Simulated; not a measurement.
# Si: a jump of K, part 3 of 3

How high is the barrier in Si when interstitial K hops to an equivalent place? Supercell of 32 sites with charge +1; relaxed ends, then a climbing-image band.

DFT PBE, scalar-relativistic, plane waves, PAW. The steps go on from the part before.

### 6 Nudged elastic band, a jump of 2.37 Å

The first end is the relaxed cell above; the second is its image under a symmetry operation of the host.

Contents of input.yaml:

```yaml
crystal:
  lattice:
    - [5.4700937555, -5.4700937555, 5.4700937555]
    - [-5.4700937555, -5.4700937555, -5.4700937555]
    - [5.4700937555, 5.4700937555, -5.4700937555]
  atoms:
    - { symbol: Si, position: [0.4970353442, -4.5294e-06, 0.7462592757] }
    - { symbol: Si, position: [0.7462474412, -4.4611e-06, 0.497036589] }
    - { symbol: Si, position: [0.7267837872, 0.7267978307, 0.7267922869] }
    - { symbol: Si, position: [-8.1171e-06, 1.34e-07, 0.2732327371] }
    - { symbol: Si, position: [1.7017e-06, 0.7462457171, 0.4970096611] }
    - { symbol: Si, position: [-1.7017e-06, 0.4970326988, 0.7462535677] }
    - { symbol: Si, position: [0.273233553, 1.17e-08, -2.552e-07] }
    - { symbol: Si, position: [0.2537678513, 0.7507854427, 0.2537665602] }
    - { symbol: Si, position: [0.2491975933, 0.5029594972, 0.5029611691] }
    - { symbol: Si, position: [0.2537730473, 0.2537660312, 0.7507723252] }
    - { symbol: Si, position: [0.4970045094, 0.7462441561, 2.552e-07] }
    - { symbol: Si, position: [0.5029580132, 0.5029555455, 0.2492101374] }
    - { symbol: Si, position: [0.5029663259, 0.2492130259, 0.5029655558] }
    - { symbol: Si, position: [0.7462385956, 0.4970302545, -2.5629e-06] }
    - { symbol: Si, position: [0.7507673976, 0.2537684552, 0.2537736497] }
    - { symbol: Si, position: [-1.44331e-05, 0.2732101341, -5.6149e-06] }
    - { symbol: Si, position: [0.5000181645, 0.2499967619, 0.7499986168] }
    - { symbol: Si, position: [0.750002786, 0.2500027364, 0.5000211823] }
    - { symbol: Si, position: [0.7409588103, -1.17e-08, 0.7409619559] }
    - { symbol: Si, position: [-3.81302e-05, 0.2590305863, 0.2590392856] }
    - { symbol: Si, position: [1.37948e-05, 1.18161e-05, 0.5162999986] }
    - { symbol: Si, position: [-3.5583e-06, 0.7409443429, 0.7409235468] }
    - { symbol: Si, position: [0.2590391733, 0.2590427472, -3.32174e-05] }
    - { symbol: Si, position: [0.2590391518, -1.23669e-05, 0.2590505735] }
    - { symbol: Si, position: [0.2500097054, 0.7499934137, 0.5000067271] }
    - { symbol: Si, position: [0.2499862777, 0.5000015497, 0.7499873162] }
    - { symbol: Si, position: [0.5162877422, 1.15657e-05, 2.17269e-05] }
    - { symbol: Si, position: [0.5000055897, 0.7499872547, 0.2500068816] }
    - { symbol: Si, position: [0.4837266777, 0.4837281634, 0.4837371814] }
    - { symbol: Si, position: [0.7409333467, 0.7409585073, 8.9522e-06] }
    - { symbol: Si, position: [0.7499852083, 0.5000038963, 0.2499900008] }
    - { symbol: Si, position: [1.16081e-05, 0.5162899186, 2.16151e-05] }
    - { symbol: K, position: [2.23711e-05, -3.08e-06, 1.0234e-05] }
total_charge: 1
basis:
  ecutwfc: 420
  xc_grid: 2
kpoints:
  mp_grid: { grid: [2, 2, 2], shift: [0.5, 0.5, 0.5] }
hamiltonian:
  xc: pbe
scf:
  occupations: { method: gaussian, width: 0.02 }
output:
  forces: true
neb:
  images: 1
  f_tol: 0.05
  max_iterations: 70
  order_check: false
  final_atoms:
    - { symbol: Si, position: [0.4999803731, -1.8335e-05, 0.7499872547] }
    - { symbol: Si, position: [0.7500142334, 1.5272e-05, 0.5000015497] }
    - { symbol: Si, position: [0.740949555, 0.7500251606, 0.7409585073] }
    - { symbol: Si, position: [-8.6993e-06, 0.0090687165, 0.2590305863] }
    - { symbol: Si, position: [-9.018e-06, 0.7500014858, 0.4837281634] }
    - { symbol: Si, position: [2.07962e-05, 0.4909479012, 0.7409443429] }
    - { symbol: Si, position: [0.2590380324, 0.009041178, -1.17e-08] }
    - { symbol: Si, position: [0.2590759646, 0.7500035739, 0.2590427472] }
    - { symbol: Si, position: [0.2500138954, 0.500018688, 0.5000038963] }
    - { symbol: Si, position: [0.2499866866, 0.2499837082, 0.7499934137] }
    - { symbol: Si, position: [0.4837118175, 0.7499980213, 1.18161e-05] }
    - { symbol: Si, position: [0.4999981451, 0.4999785974, 0.2499967619] }
    - { symbol: Si, position: [0.5162683036, 0.2662783106, 0.5162899186] }
    - { symbol: Si, position: [0.7409370597, 0.4909484814, -1.23669e-05] }
    - { symbol: Si, position: [0.7499815541, 0.2499999505, 0.2500027364] }
    - { symbol: Si, position: [-1.01612e-05, 0.2337238235, 1.15657e-05] }
    - { symbol: Si, position: [0.4970188825, 0.2470175914, 0.7507854427] }
    - { symbol: Si, position: [0.7507791311, 0.2470344005, 0.4970326988] }
    - { symbol: Si, position: [0.7462439009, -0.0007603533, 0.7462441561] }
    - { symbol: Si, position: [-5.1945e-06, 0.2530010576, 0.2537684552] }
    - { symbol: Si, position: [-1.6719e-06, 0.0037619039, 0.5029594972] }
    - { symbol: Si, position: [5.5439e-06, 0.7500140435, 0.7267978307] }
    - { symbol: Si, position: [0.253736195, 0.2529601265, -4.5294e-06] }
    - { symbol: Si, position: [0.273215749, 0.0232245671, 0.2732101341] }
    - { symbol: Si, position: [0.2537454081, 0.7499975323, 0.5029555455] }
    - { symbol: Si, position: [0.249236056, 0.4962440154, 0.7462457171] }
    - { symbol: Si, position: [0.5029589499, 0.0037480977, -4.4611e-06] }
    - { symbol: Si, position: [0.502993706, 0.7499929839, 0.2537660312] }
    - { symbol: Si, position: [0.4970328174, 0.5007916589, 0.4970302545] }
    - { symbol: Si, position: [0.7267673969, 0.7500082511, 1.34e-07] }
    - { symbol: Si, position: [0.7462474701, 0.4962467, 0.2492130259] }
    - { symbol: Si, position: [2.669e-07, 0.4767664587, 1.17e-08] }
    - { symbol: K, position: [-1.3314e-05, -0.2500254511, -3.08e-06] }
```

Started as:

```
$ dft run input.yaml --threads 4 --pin off --max-ram 10240MiB --backend cpu --events-out ev --progress --plain --runs-dir out
```

Output, cut to the lines that bear on the results:

```text
Warning: neb: disabling space-group detection — the band's intermediate images generally break the endpoint symmetry, so no spatial operation reduces the k-mesh or symmetrises the density, except that a semilocal band can use its path's symmetry ahead of convergence; time reversal is [...]
Warning: RAYON_NUM_THREADS=4 ignored (pool sized by the plan → 4); use --threads N
[...]
Pseudopotentials: kind: paw
Pseudopotential: Si, paw, valence charge 4, recommended cutoff 420 eV (normal), Si.paw
Pseudopotential: K, paw, valence charge 9, recommended cutoff 420 eV (normal), K.paw
Functional definition: PBE
[...]
NSCF: frozen V_eff on 4 k-points
NEB image 2
[...]
NSCF: frozen V_eff on 4 k-points
NEB end point (image 0): max|allowed force component| = 1.576e-3 eV/Å (the criterion of neb.relax_end_points is 1.000e-2)
NEB end point (image 2): max|allowed force component| = 1.574e-3 eV/Å (the criterion of neb.relax_end_points is 1.000e-2)
NEB image 1
[...]
NEB iter   1: max|band force component| = 1.934e0 eV/Å  barrier→ = 2.6229 eV  barrier← = 2.6229 eV  Δτ_max = 0.1201 Å  (21 SCF iters)
[...]
NEB iter   2: max|band force component| = 5.584e-1 eV/Å  barrier→ = 1.6757 eV  barrier← = 1.6757 eV  Δτ_max = 0.0471 Å  (7 SCF iters)
NEB image 1
[...]
```

### 7 More of the same log: climbing-image band for the jump of K by 2.37 Å

The log, continued, cut to the lines that bear on the results:

```text
SCF iter   1: F=—  HF=-21884.731063 eV  |F-HF|=—  |Δ(HF+E_count)|=         —  Δρ=1.82e-3  dr2=2.72e-2  ethr=1.67e-5  ⟨swp⟩=10.0  Hψ=2260  notcnv=0
[...]
NEB iter   3: max|band force component| = 5.167e-2 eV/Å  barrier→ = 1.5867 eV  barrier← = 1.5867 eV  CI = image 1  Δτ_max = 0.0067 Å  (6 SCF iters)
[...]
    - { symbol: Si, position: [0.47915671967494267, 0.48353508673463264, 0.47915990469773084] }
    - { symbol: Si, position: [0.716933110273097, 0.7384859431670493, 4.4361534611882247e-7] }
    - { symbol: Si, position: [0.7461568702658019, 0.49600717490624285, 0.24443067012356795] }
    - { symbol: Si, position: [-1.4898522976980466e-6, 0.5020663321700258, 1.3366665422842594e-6] }
    - { symbol: K, position: [-1.945765665825605e-6, -0.12500946749778574, 7.840288569621601e-7] }
```

Run time: 77 s. Hardware: 4 threads of AMD EPYC 7R43 (Zen 3), shared host; peak memory 1.7 GiB.

### 8 The band, image by image

Images 0 and 2 are the ends. Energies count from image 0; the path length is the program's own measure over all atoms.

| image | path (Å) | energy (eV) | K33 x y z (Å) | band force (eV/Å) |
| --- | --- | --- | --- | --- |
| 0 | 0.000 | 0.0000 | 0.00 0.00 0.00 | - |
| 1* | 1.328 | 1.5840 | 0.68 0.68 0.68 | 0.007 |
| 2 | 2.657 | 0.0000 | 1.37 1.37 1.37 | - |

The star marks the climbing image.

image, energy (eV) and a bar:
```
        0      0.000 
        1      1.584 ##############################
        2      0.000
```

How the highest energy settled:

```csv
iteration,highest image above image 0 (eV),largest band force (eV/Å)
1,2.6229,1.934
2,1.6757,0.558
3,1.5867,0.052
4,1.5840,0.007
```

The band as a trajectory file:

```xyz
33
Lattice="5.470 -5.470 5.470 -5.470 -5.470 -5.470 5.470 5.470 -5.470" Properties=species:S:1:pos:R:3 pbc="T T T" image=0 dE=0.0000
Si    6.801    1.363   -1.363
Si    6.801   -1.363    1.363
Si    3.976   -3.976   -3.976
Si    1.495    1.495   -1.495
Si   -1.363   -1.363   -6.801
Si    1.363    1.363   -6.801
Si    1.495   -1.495    1.495
Si   -1.331   -4.107   -4.107
Si    1.363   -1.363   -4.139
Si    4.107    1.331   -4.107
Si   -1.363   -6.801   -1.363
Si    1.363   -4.139   -1.363
Si    4.139   -1.363   -1.363
Si    1.363   -6.801    1.363
Si    4.107   -4.107    1.330
Si   -1.495   -1.494   -1.495
Si    5.470    0.000   -2.735
Si    5.470   -2.735    0.000
Si    8.106    0.000    0.000
Si    0.000    0.000   -2.834
Si    2.824    2.824   -2.824
Si    0.000    0.000   -8.106
Si    0.000   -2.834    0.000
Si    2.834    0.000    0.000
Si    0.000   -2.735   -5.470
Si    2.735    0.000   -5.470
Si    2.824   -2.824    2.824
Si    0.000   -5.470   -2.735
Si    2.646   -2.646   -2.646
Si    0.000   -8.106    0.000
Si    2.735   -5.470    0.000
Si   -2.824   -2.824   -2.824
K     0.000    0.000    0.000
33
Lattice="5.470 -5.470 5.470 -5.470 -5.470 -5.470 5.470 5.470 -5.470" Properties=species:S:1:pos:R:3 pbc="T T T" image=1 dE=1.5840
Si    6.825    1.336   -1.338
Si    6.825   -1.338    1.336
Si    3.859   -3.985   -3.985
Si    1.485    1.485   -1.611
Si   -1.458   -1.458   -6.700
Si    1.354    1.354   -6.825
Si    1.485   -1.611    1.485
Si   -1.355   -4.116   -4.117
Si    1.336   -1.338   -4.115
Si    4.132    1.355   -4.134
Si   -1.458   -6.700   -1.458
Si    1.336   -4.115   -1.338
Si    4.241   -1.458   -1.458
Si    1.354   -6.825    1.354
Si    4.132   -4.134    1.355
Si   -1.356   -1.356   -1.356
Si    5.501    0.012   -2.765
Si    5.501   -2.765    0.012
Si    8.192    0.014    0.014
Si    0.014    0.014   -2.748
Si    2.825    2.825   -2.873
Si   -0.118   -0.118   -7.961
Si    0.014   -2.748    0.014
Si    2.979   -0.118   -0.118
Si    0.012   -2.765   -5.439
Si    2.705    0.031   -5.458
Si    2.825   -2.873    2.825
Si    0.012   -5.439   -2.765
Si    2.597   -2.645   -2.645
Si   -0.118   -7.961   -0.118
Si    2.705   -5.458    0.031
Si   -2.746   -2.746   -2.746
K     0.684    0.684    0.684
33
Lattice="5.470 -5.470 5.470 -5.470 -5.470 -5.470 5.470 5.470 -5.470" Properties=species:S:1:pos:R:3 pbc="T T T" image=2 dE=0.0000
Si    6.838    1.368   -1.367
Si    6.838   -1.368    1.368
Si    4.003   -4.103   -4.103
Si    1.367    1.367   -1.467
Si   -1.457   -1.456   -6.749
Si    1.368    1.367   -6.738
Si    1.368   -1.466    1.368
Si   -1.268   -4.103   -4.102
Si    1.368   -1.368   -4.103
Si    4.103    1.368   -4.103
Si   -1.457   -6.748   -1.457
Si    1.368   -4.102   -1.367
Si    4.192   -1.456   -1.457
Si    1.367   -6.739    1.368
Si    4.102   -4.102    1.367
Si   -1.278   -1.278   -1.279
Si    5.474    0.037   -2.739
Si    5.474   -2.739    0.037
Si    8.168    0.004    0.004
Si    0.004    0.004   -2.772
Si    2.731    2.731   -2.772
Si   -0.127   -0.127   -8.078
Si    0.004   -2.772    0.004
Si    2.862   -0.127   -0.127
Si    0.037   -2.739   -5.466
Si    2.731    0.004   -5.433
Si    2.731   -2.772    2.731
Si    0.037   -5.466   -2.739
Si    2.698   -2.739   -2.739
Si   -0.127   -8.078   -0.127
Si    2.731   -5.433    0.004
Si   -2.608   -2.608   -2.608
K     1.368    1.368    1.368
```

### 9 What came out

This closing draws on all 3 parts. Changes of volume or cell count from the first structure of part 1.

| quantity | value |
| --- | --- |
| relaxed cell (conventional) | a = 5.470 Å, b = 5.470 Å, c = 5.470 Å, α = 90.00°, β = 90.00°, γ = 90.00° |
| space group (0.01 Å) | Fd-3m (No. 227) |
| volume | 20.46 Å³/atom |
| barrier forwards | 1.584 eV |
| barrier backwards | 1.584 eV |
| second end relative to first | 0.000 eV |
| highest image | 1 of 0 to 2, climbing |
| band iterations | 4 |
| neighbours of K at the start; at the top | 4 Si at 2.59 Å, 6 Si at 2.83 Å; 6 Si at 2.56 Å |

Relaxation raised the volume by 1.5 %. Along this path the system climbs 1.58 eV from the first end (61 kT at 300 K), which at an assumed attempt frequency of 10^13 s⁻¹ means a rate near 10^-14 s⁻¹. Both ends agree in energy to 1 meV. The input switches the test of curvatures off, so the top was not shown to be a first-order saddle. The small cell leaves errors of about a tenth of an eV.
